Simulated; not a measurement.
# ReHg3Ru: one candidate of a structure search

Where does this trial cell of ReHg3Ru go when cell and atoms are let free?

Computed with an electronic-structure code (DFT PBE, scalar-relativistic, plane waves, PAW, unless a step's input says otherwise).

## Step 1: Starting point

Symmetry: Pm-3m, No. 221, cubic system. Conventional cell: a = 4.632 Å, b = 4.632 Å, c = 4.632 Å, α = 90.00°, β = 90.00°, γ = 90.00°. Re (site symmetry m-3m) has 12 Hg at 3.28 Å as nearest neighbours. Hg (site symmetry 4/mmm) has 2 Ru at 2.32 Å as nearest neighbours. Ru (site symmetry m-3m) is surrounded by 6 Hg at 2.32 Å.

As a file:

```cif
data_structure
_symmetry_space_group_name_H-M 'P 1'
_symmetry_Int_Tables_number 1
_cell_length_a 4.6321
_cell_length_b 4.6321
_cell_length_c 4.6321
_cell_angle_alpha 90.000
_cell_angle_beta 90.000
_cell_angle_gamma 90.000
_cell_volume 99.39
loop_
_atom_site_label
_atom_site_type_symbol
_atom_site_fract_x
_atom_site_fract_y
_atom_site_fract_z
_atom_site_occupancy
Re1 Re 0.00000 0.00000 0.00000 1
Hg1 Hg 0.00000 0.50000 0.50000 1
Hg2 Hg 0.50000 0.00000 0.50000 1
Hg3 Hg 0.50000 0.50000 0.00000 1
Ru1 Ru 0.50000 0.50000 0.50000 1
```

A structure generator made this guess: species swapped into a database cell of EuBPd3 (Pm-3m, No. 221), with Re on the Eu sites, Ru on the B sites and Hg on the Pd sites. Lengths come from tabulated atomic sizes and are only a guess.

## Step 2: Probe: one point on a coarse mesh

Contents of input.yaml:

```yaml
crystal:
  lattice:
    - [4.63209423, 0.0, 0.0]
    - [0.0, 4.63209423, 0.0]
    - [0.0, 0.0, 4.63209423]
  atoms:
    - { symbol: Re, position: [0.0, 0.0, 0.0] }
    - { symbol: Hg, position: [0.0, 0.5, 0.5] }
    - { symbol: Hg, position: [0.5, 0.0, 0.5] }
    - { symbol: Hg, position: [0.5, 0.5, 0.0] }
    - { symbol: Ru, position: [0.5, 0.5, 0.5] }
basis:
  ecutwfc: 420
kpoints:
  mp_grid: { grid: [4, 4, 4] }
hamiltonian:
  xc: pbe
scf:
  occupations: { method: gaussian, width: 0.1 }
  lower_state_search: "off"
output:
  forces: true
  stress: true
  eigenvalues: true
```

Run with:

```
$ dft run input.yaml --threads 1 --pin off --max-ram 2560MiB --backend cpu --events-out ev --progress --plain --runs-dir out
```

The program printed, cut to the lines that bear on the results:

```text
[...]
SCF converged after 8 iterations
Free energy (F): -58174.275193 eV
[...]
E sigma→0 (E₀):  -58174.233661 eV
Entropy (-TS):   -0.083064 eV (-16.613 meV/atom)
Fermi energy:    17.168482 eV
[...]
--- Forces (eV/Å), atoms counted from 1 ---
  atom   1  Re    -0.00000000    -0.00000000    -0.00000000
  atom   2  Hg     0.00000000     0.00000000     0.00000000
  atom   3  Hg    -0.00000000    -0.00000000    -0.00000000
  atom   4  Hg     0.00000000     0.00000000     0.00000000
  atom   5  Ru     0.00000000    -0.00000000     0.00000000
[...]
--- Stress (GPa, compression-positive) ---
       32.246231       0.000000       0.000000
       -0.000000      32.246231       0.000000
        0.000000      -0.000000      32.246231
  P = ⅓ Tr σ = 32.2462 GPa (322.462 kbar)
--- Band table (eV; the first three rows and the last of 10) ---
[...]
```

Run time: 3.6 s. Hardware: 1 thread of Arm Neoverse V1, shared host; peak memory 0.38 GiB.

From the probe: pressure 32.2 GPa, largest force 0.00 eV/Å, gap on this mesh none (metal). A guess like this is first relaxed loosely on the coarse mesh.

(Continued in part 2 of 4.)
